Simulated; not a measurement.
# IrF4: the cost of one run

Computed with an electronic-structure code (DFT PBE, scalar-relativistic, plane waves, PAW, unless a step's input says otherwise).

1 further run of the same task is left out (it didn't finish).

## (1) Starting point

It takes space group Pm-3m (No. 221, cubic). Conventional cell: a = 3.947 Å, b = 3.947 Å, c = 3.947 Å, α = 90.00°, β = 90.00°, γ = 90.00°. Around Ir (site symmetry m-3m) lie 6 F at 1.97 Å. Around F (site symmetry m-3m) lie 12 F at 2.79 Å. F (site symmetry 4/mmm) is surrounded by 2 Ir at 1.97 Å.

Structure file:

```xyz
5
Lattice="3.9474 0.0000 0.0000 0.0000 3.9474 0.0000 0.0000 0.0000 3.9474" Properties=species:S:1:pos:R:3 pbc="T T T"
Ir    1.9737    1.9737    1.9737
F     0.0000    0.0000    0.0000
F     1.9737    1.9737    0.0000
F     1.9737    0.0000    1.9737
F     0.0000    1.9737    1.9737
```

Recipe of the guess: species swapped into a database cell of Ni4N (Pm-3m, No. 221), with F on the Ni sites and Ir on the N sites. The dimensions are guesses.

## (2) A first look at the guess

Contents of input.yaml:

```yaml
crystal:
  lattice:
    - [3.94740362, 0.0, 0.0]
    - [0.0, 3.94740362, 0.0]
    - [0.0, 0.0, 3.94740362]
  atoms:
    - { symbol: Ir, position: [0.5, 0.5, 0.5], spin: 1.0 }
    - { symbol: F, position: [0.0, 0.0, 0.0] }
    - { symbol: F, position: [0.5, 0.5, 0.0] }
    - { symbol: F, position: [0.5, 0.0, 0.5] }
    - { symbol: F, position: [0.0, 0.5, 0.5] }
basis:
  ecutwfc: 420
kpoints:
  mp_grid: { grid: [4, 4, 4] }
hamiltonian:
  xc: pbe
scf:
  occupations: { method: gaussian, width: 0.1 }
  lower_state_search: "off"
output:
  forces: true
  stress: true
  eigenvalues: true
  populations: true
magnetization:
  spin_polarized: true
```

Started as:

```sh
> dft run input.yaml --threads 1 --pin off --max-ram 2048MiB --backend cpu --events-out ev --progress --plain --runs-dir out
```

**Question.** How long does this run take on 1 thread of Intel Xeon Platinum 8259CL at 2.50GHz (Skylake/Cascade Lake), shared host, and how much memory does it need?

About 5 s, with a peak of 0.36 GiB.
